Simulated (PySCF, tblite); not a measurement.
# vinyldifluoroborane (C₂H₃BF₂): isotopologues and vibrational averages

How do isotopes change the rotational constants and shieldings of vinyldifluoroborane (C₂H₃BF₂) (`C=CB(F)F`)?

Programs: PySCF 2.14.0 with density-fitted response routines of our own, and tblite 0.8.0. All values are computed, except where a source is named. Atoms count from 0 throughout.

## (1) The molecule as given

8 atoms, charge 0, multiplicity 1; geometry from: force field or distance geometry start.

Bonds of the start (Å): B2–F3 1.38, B2–F4 1.45, C0–C1 1.26, C0–H5 1.13, C0–H6 1.11, C1–B2 1.62, C1–H7 1.08.

## (2) GFN2-xTB relaxation, lowest of a short conformer search

Job settings and geometry (Å):

```
{"job": {"xc": "GFN2-xTB", "basis": "xTB", "kind": "relax"}, "charge": 0, "multiplicity": 1}
C     -1.123900     0.408300    -0.398300
C     -0.229300    -0.441900    -0.125300
B      1.314800    -0.068300     0.184900
F      2.198400    -1.096900     0.423600
F      1.472300     1.199000     0.878000
H     -2.176400     0.028800    -0.563500
H     -0.967600     1.502100    -0.506200
H     -0.452100    -1.493300     0.008600
```

Launch:

```console
$ OMP_NUM_THREADS=1 python ens_run.py task.json out
```

The driver reads the study from task.json and runs its stages one after another.

Standard output:

```text
step      E/eV     max force
  0    -449.90657    5.561
  1    -450.24410    4.517
  2    -450.54599    1.937
  3    -450.65956    1.123
  4    -450.69681    0.641
  5    -450.72506    0.430
  6    -450.73414    0.396
  7    -450.75117    0.274
  8    -450.75501    0.189
  9    -450.75863    0.180
 10    -450.76126    0.193
 11    -450.76407    0.166
 12    -450.76626    0.154
 13    -450.76900    0.217
 14    -450.77295    0.260
 15    -450.77698    0.202
 16    -450.77888    0.140
 17    -450.77970    0.079
 18    -450.78016    0.063
 19    -450.78050    0.061
 20    -450.78087    0.057
 21    -450.78118    0.070
 22    -450.78154    0.076
 23    -450.78212    0.082
 24    -450.78305    0.117
 25    -450.78420    0.129
 26    -450.78532    0.115
 27    -450.78636    0.106
 28    -450.78736    0.117
 29    -450.78849    0.120
 30    -450.78954    0.090
 31    -450.79007    0.055
 32    -450.79027    0.035
 33    -450.79037    0.033
 34    -450.79048    0.034
 35    -450.79061    0.031
 36    -450.79076    0.054
 37    -450.79094    0.043
 38    -450.79121    0.054
 39    -450.79153    0.070
 40    -450.79192    0.075
 41    -450.79218    0.041
 42    -450.79228    0.015
 43    -450.79230    0.013
 44    -450.79231    0.011
 45    -450.79232    0.009
 46    -450.79232    0.009
 47    -450.79233    0.007
 48    -450.79233    0.004
```

Relaxing gained 0.886 eV and moved the atoms by 0.22 Å on average (rms).

## (3) Tight optimisation and Hessian

Job settings and geometry (Å):

```
{"job": {"xc": "PBE0", "basis": "pcSseg-1", "grid": 2, "temperatures": [200, 250], "kind": "geom"}, "charge": 0, "multiplicity": 1}
C     -1.167443     0.399391    -0.355870
C     -0.210752    -0.487517    -0.088921
B      1.221271    -0.088679     0.351593
F      2.164275    -0.973618     0.614738
F      1.607426     1.165372     0.497629
H     -2.159436     0.106548    -0.660798
H     -0.982006     1.458319    -0.275015
H     -0.437106    -1.542165    -0.181616
```

Standard output:

```text
step   0  E = -8226.3546226 eV  max force = 0.44537
step   1  E = -8226.3742369 eV  max force = 0.11462
step   2  E = -8226.3753082 eV  max force = 0.02335
step   3  E = -8226.3753264 eV  max force = 0.00977
step   4  E = -8226.3753298 eV  max force = 0.00144
step   5  E = -8226.3753298 eV  max force = 0.00144
step   6  E = -8226.3753299 eV  max force = 0.00154
harmonic wavenumbers (cm-1): 109.6 203.2 425.7 431.4 522.7 739.3 776.8 1028.8 1030.6 1053.0 1262.4 1342.9 1408.3 1455.8 1695.9 3144.9 3173.0 3234.3
```

Run time: 1.8 min. Hardware: 1 thread of AMD EPYC 9R45, shared host; peak memory 0.6 GiB.

## (4) Displacements along the modes, parent

Job settings and geometry (Å):

```
{"job": {"xc": "PBE0", "basis": "pcSseg-1", "grid": 2, "temperatures": [200, 250], "kind": "vib", "mass_numbers": [12, 12, 11, 19, 19, 1, 1, 1]}, "charge": 0, "multiplicity": 1}
C     -1.148752     0.400397    -0.351617
C     -0.202781    -0.502544    -0.082285
B      1.217969    -0.086181     0.352217
F      2.157531    -0.980108     0.599460
F      1.554715     1.184398     0.492244
H     -2.153922     0.115846    -0.662121
H     -0.949433     1.469248    -0.271241
H     -0.439097    -1.563407    -0.174919
```

Standard output:

```text
mode    cm-1    km/mol   phi_rrr   E(+)/cm-1  E(-)/cm-1
  1    109.60     0.01       4.7      28.86      22.42
  2    203.15     0.35      42.9      38.48      35.81
  3    425.74     6.55       9.7      76.79      76.73
  4    431.41     1.91       6.9      79.69      80.56
  5    522.72     9.77       5.2      94.30      94.09
  6    739.28    80.52       5.5     133.67     132.82
  7    776.84     0.69      97.8     143.58     136.36
  8   1028.79    37.63      -0.1     185.85     188.13
  9   1030.61    10.48      18.5     186.95     185.58
 10   1053.00    21.44       0.4     190.45     191.30
 11   1262.41   137.52      70.4     229.95     225.09
 12   1342.87   167.84     -49.7     240.04     243.53
 13   1408.30   270.50     -29.9     252.82     254.94
 14   1455.79   152.87     -77.4     259.53     264.98
 15   1695.93    71.51    -346.4     293.26     318.21
 16   3144.87     5.93    1269.0     614.11     522.83
 17   3173.04     2.24    1847.5     642.54     509.92
 18   3234.28     3.20     -67.7     582.52     587.28
```

Run time: 2 min. Hardware: 1 thread of AMD EPYC 9R45, shared host; peak memory 0.6 GiB.

## (5) Displacements along the modes, 10B at atom 2

Job settings and geometry (Å):

```
{"job": {"xc": "PBE0", "basis": "pcSseg-1", "grid": 2, "temperatures": [200, 250], "kind": "vib", "mass_numbers": [12, 12, 10, 19, 19, 1, 1, 1]}, "charge": 0, "multiplicity": 1}
C     -1.148752     0.400397    -0.351617
C     -0.202781    -0.502544    -0.082285
B      1.217969    -0.086181     0.352217
F      2.157531    -0.980108     0.599460
F      1.554715     1.184398     0.492244
H     -2.153922     0.115846    -0.662121
H     -0.949433     1.469248    -0.271241
H     -0.439097    -1.563407    -0.174919
```

Standard output:

```text
mode    cm-1    km/mol   phi_rrr   E(+)/cm-1  E(-)/cm-1
  1    109.72     0.00       4.6      28.91      22.47
  2    203.63     0.36     -43.1      35.90      38.57
  3    427.02     7.30     -11.6      76.67      77.13
  4    435.79     0.89       6.8      81.26      82.21
  5    525.09     9.28      -5.3      94.51      94.73
  6    760.36    85.67       7.8     137.51     136.52
  7    777.76     0.59     -97.7     136.52     143.74
  8   1028.79    37.64      -0.0     185.86     188.13
  9   1031.09     9.37     -19.2     185.64     187.07
 10   1053.01    21.30      -0.5     191.30     190.45
 11   1276.26    75.25      72.4     232.61     227.63
 12   1365.81   181.67      34.6     247.12     244.66
 13   1457.52   271.39     130.2     267.47     258.10
 14   1466.19   247.04     -61.8     261.95     266.27
 15   1698.20    87.29     337.6     318.28     293.97
 16   3144.87     5.94    1269.0     614.11     522.83
 17   3173.06     2.26    1847.4     642.54     509.93
 18   3234.28     3.20     -67.7     582.52     587.28
```

Wall time 2.1 min (1 thread of AMD EPYC 9R45, shared host); peak memory 0.6 GiB.

## (6) Displacements along the modes, 2H at atom 5

Job settings and geometry (Å):

```
{"job": {"xc": "PBE0", "basis": "pcSseg-1", "grid": 2, "temperatures": [200, 250], "kind": "vib", "mass_numbers": [12, 12, 11, 19, 19, 2, 1, 1]}, "charge": 0, "multiplicity": 1}
C     -1.148752     0.400397    -0.351617
C     -0.202781    -0.502544    -0.082285
B      1.217969    -0.086181     0.352217
F      2.157531    -0.980108     0.599460
F      1.554715     1.184398     0.492244
H     -2.153922     0.115846    -0.662121
H     -0.949433     1.469248    -0.271241
H     -0.439097    -1.563407    -0.174919
```

Standard output:

```text
mode    cm-1    km/mol   phi_rrr   E(+)/cm-1  E(-)/cm-1
  1    109.00     0.01       5.0      28.56      22.20
  2    195.89     0.35      40.3      37.04      34.52
  3    378.24     0.02       2.3      70.50      71.94
  4    424.33     7.66     -12.4      75.93      76.88
  5    512.75     8.95       2.5      92.43      92.39
  6    702.93    76.54      -6.5     126.51     126.80
  7    733.47     2.55     -66.6     129.73     134.66
  8    920.07     0.00      -0.5     167.67     165.32
  9    924.77     7.62      -4.2     166.51     166.84
 10   1046.73    51.58       0.1     189.93     189.63
 11   1238.28    66.75      62.1     225.57     221.25
 12   1314.51    19.06     -56.1     235.19     239.14
 13   1362.11   336.61     -51.6     243.49     247.14
 14   1408.35   286.10      24.2     254.77     252.98
 15   1668.83    89.39     336.9     312.99     288.70
 16   2353.53     6.81   -1181.6     384.00     468.86
 17   3173.03     2.10   -1824.4     510.64     641.61
 18   3192.35     3.28    1762.6     642.86     516.23
```

Wall time 1.9 min (1 thread of AMD EPYC 9R45, shared host); peak memory 0.6 GiB.

## (7) Displacements along the modes, 10B at atom 2, 2H at atom 6

Job settings and geometry (Å):

```
{"job": {"xc": "PBE0", "basis": "pcSseg-1", "grid": 2, "temperatures": [200, 250], "kind": "vib", "mass_numbers": [12, 12, 10, 19, 19, 1, 2, 1]}, "charge": 0, "multiplicity": 1}
C     -1.148752     0.400397    -0.351617
C     -0.202781    -0.502544    -0.082285
B      1.217969    -0.086181     0.352217
F      2.157531    -0.980108     0.599460
F      1.554715     1.184398     0.492244
H     -2.153922     0.115846    -0.662121
H     -0.949433     1.469248    -0.271241
H     -0.439097    -1.563407    -0.174919
```

Standard output:

```text
mode    cm-1    km/mol   phi_rrr   E(+)/cm-1  E(-)/cm-1
  1    102.91     0.01      -6.3      20.21      26.16
  2    194.79     0.37      41.3      36.89      34.32
  3    403.49     0.42      -0.4      75.64      74.83
  4    419.56     5.96      14.7      76.14      74.96
  5    507.55    10.46      -9.2      91.21      91.72
  6    743.41    57.10       7.2     134.29     133.51
  7    761.77     1.48     -83.7     134.17     140.35
  8    891.24    77.72       0.3     161.77     161.22
  9    934.89     6.39      40.3     169.96     167.05
 10   1046.11     0.82       0.4     188.69     190.63
 11   1207.61    12.42     -73.4     215.31     220.53
 12   1305.94   137.91      23.8     236.02     234.51
 13   1425.69   293.75      62.4     258.96     254.63
 14   1457.59   301.37     -42.2     261.28     264.30
 15   1671.28   116.60     335.5     313.36     289.20
 16   2351.25     2.95   -1183.1     383.51     468.57
 17   3169.99     4.21   -1425.3     523.57     625.90
 18   3196.66     4.76   -1634.3     520.80     638.12
```

Run time: 1.9 min. Hardware: 1 thread of AMD EPYC 9R45, shared host; peak memory 0.6 GiB.

## (8) Displacements along the modes, 2H at atom 7

Job settings and geometry (Å):

```
{"job": {"xc": "PBE0", "basis": "pcSseg-1", "grid": 2, "temperatures": [200, 250], "kind": "vib", "mass_numbers": [12, 12, 11, 19, 19, 1, 1, 2]}, "charge": 0, "multiplicity": 1}
C     -1.148752     0.400397    -0.351617
C     -0.202781    -0.502544    -0.082285
B      1.217969    -0.086181     0.352217
F      2.157531    -0.980108     0.599460
F      1.554715     1.184398     0.492244
H     -2.153922     0.115846    -0.662121
H     -0.949433     1.469248    -0.271241
H     -0.439097    -1.563407    -0.174919
```

Standard output:

```text
mode    cm-1    km/mol   phi_rrr   E(+)/cm-1  E(-)/cm-1
  1    102.59     0.00       5.2      26.04      19.96
  2    201.32     0.34     -41.9      35.50      38.09
  3    404.40     0.25       0.1      75.70      74.72
  4    420.81     7.78      10.1      76.19      75.36
  5    517.71     9.36       4.1      93.35      93.22
  6    731.93    86.78       6.7     132.24     131.49
  7    756.45     0.95     -86.8     133.04     139.45
  8    861.40     0.95     -43.9     154.17     157.40
  9    890.29     6.37       0.0     161.05     160.96
 10   1028.87    34.38      -0.2     188.14     185.83
 11   1149.38    36.64      35.9     208.35     206.00
 12   1321.87   265.72     -21.5     237.22     238.74
 13   1401.82   302.34      -2.8     252.65     252.85
 14   1449.57   133.40     -71.3     258.60     263.64
 15   1683.42    69.58     333.8     315.47     291.45
 16   2345.14     1.15   -1204.3     381.77     468.27
 17   3145.47     5.19    1311.5     615.84     521.51
 18   3232.93     2.79     -37.1     583.51     586.07
```

Wall time 1.9 min (1 thread of AMD EPYC 9R45, shared host); peak memory 0.6 GiB.

## (9) Vibrational averages by isotopologue

Job settings and geometry (Å):

```
{"job": {"xc": "PBE0", "basis": "pcSseg-1", "grid": 2, "temperatures": [200, 250], "kind": "iso"}, "charge": 0, "multiplicity": 1}
C     -1.148752     0.400397    -0.351617
C     -0.202781    -0.502544    -0.082285
B      1.217969    -0.086181     0.352217
F      2.157531    -0.980108     0.599460
F      1.554715     1.184398     0.492244
H     -2.153922     0.115846    -0.662121
H     -0.949433     1.469248    -0.271241
H     -0.439097    -1.563407    -0.174919
```

Standard output:

```text
parent
  Be/MHz 9654.894 3846.413 2750.666
  B0/MHz 9595.836 3826.353 2734.674
  ZPE/cm-1 11519.3
  <sigma>(0 K)/ppm 23.693 48.172 77.002 249.808 263.358 24.146 23.956 24.829
10B at atom 2
  Be/MHz 9655.214 3851.226 2753.152
  B0/MHz 9595.043 3830.806 2736.878
  ZPE/cm-1 11584.2
  <sigma>(0 K)/ppm 23.691 48.163 76.991 249.712 263.269 24.145 23.956 24.828
2H at atom 5
  Be/MHz 9623.749 3585.204 2612.159
  B0/MHz 9565.82 3566.477 2597.116
  ZPE/cm-1 10829.6
  <sigma>(0 K)/ppm 24.067 48.352 76.962 249.774 263.393 24.232 23.974 24.834
10B at atom 2, 2H at atom 6
  Be/MHz 9445.645 3727.762 2672.963
  B0/MHz 9386.827 3709.654 2658.234
  ZPE/cm-1 10895.9
  <sigma>(0 K)/ppm 24.024 48.313 76.971 249.727 263.373 24.161 24.039 24.839
2H at atom 7
  Be/MHz 9108.385 3812.637 2687.703
  B0/MHz 9056.529 3791.988 2672.235
  ZPE/cm-1 10822.7
  <sigma>(0 K)/ppm 23.791 48.529 76.989 249.923 263.410 24.146 23.963 24.917
```

Rotational constants (MHz) at equilibrium and in the ground state:

```csv
isotopologue,Be,B0,zero-point change (cm⁻¹)
parent,"9654.9, 3846.4, 2750.7","9595.8, 3826.4, 2734.7",0.0
10B at atom 2,"9655.2, 3851.2, 2753.2","9595.0, 3830.8, 2736.9",64.9
2H at atom 5,"9623.7, 3585.2, 2612.2","9565.8, 3566.5, 2597.1",-689.8
"10B at atom 2, 2H at atom 6","9445.6, 3727.8, 2673.0","9386.8, 3709.7, 2658.2",-623.5
2H at atom 7,"9108.4, 3812.6, 2687.7","9056.5, 3792.0, 2672.2",-696.6
```

Shieldings of the first species (ppm): at equilibrium, the vibrational parts at 0 K, and the averages:

```csv
atom,equilibrium,anharmonic,harmonic,0 K,200 K,250 K
C0,28.21,0.45,-4.98,23.69,24.09,24.22
C1,52.63,0.03,-4.49,48.17,47.93,47.82
B2,77.19,-0.19,0.00,77.00,76.90,76.85
F3,253.46,-1.13,-2.52,249.81,249.25,248.98
F4,267.54,-0.89,-3.30,263.36,262.19,261.67
H5,24.63,0.00,-0.49,24.15,24.16,24.17
H6,24.46,0.06,-0.56,23.96,23.98,23.99
H7,25.32,0.01,-0.50,24.83,24.82,24.81
```

Isotope effects on the shieldings at 0 K (ppb; positive means more shielded):

```csv
atom,10B at atom 2,2H at atom 5,"10B at atom 2, 2H at atom 6",2H at atom 7
C0,-2,375,331,98
C1,-9,180,141,357
B2,-11,-40,-31,-14
F3,-95,-34,-81,115
F4,-89,35,15,52
H5,0,87,15,0
H6,0,18,83,7
H7,-1,5,10,88
```

## (10) Results

| quantity | value |
| --- | --- |
| point group | Cs |
| B0 of the first species | 9595.8, 3826.4, 2734.7 MHz |
| zero-point energy | 11519 cm⁻¹ |
| zero-point change of σ(C0) | -4.52 ppm |

What this shows: Zero-point motion changes the shielding of C0 most, by -4.52 ppm. The largest secondary isotope effect is 375 ppb on C0, 1 bond from the change (2H at atom 5). The job flags a low mode; perturbation theory is less sure for low modes. Internal rotors are held in one well.
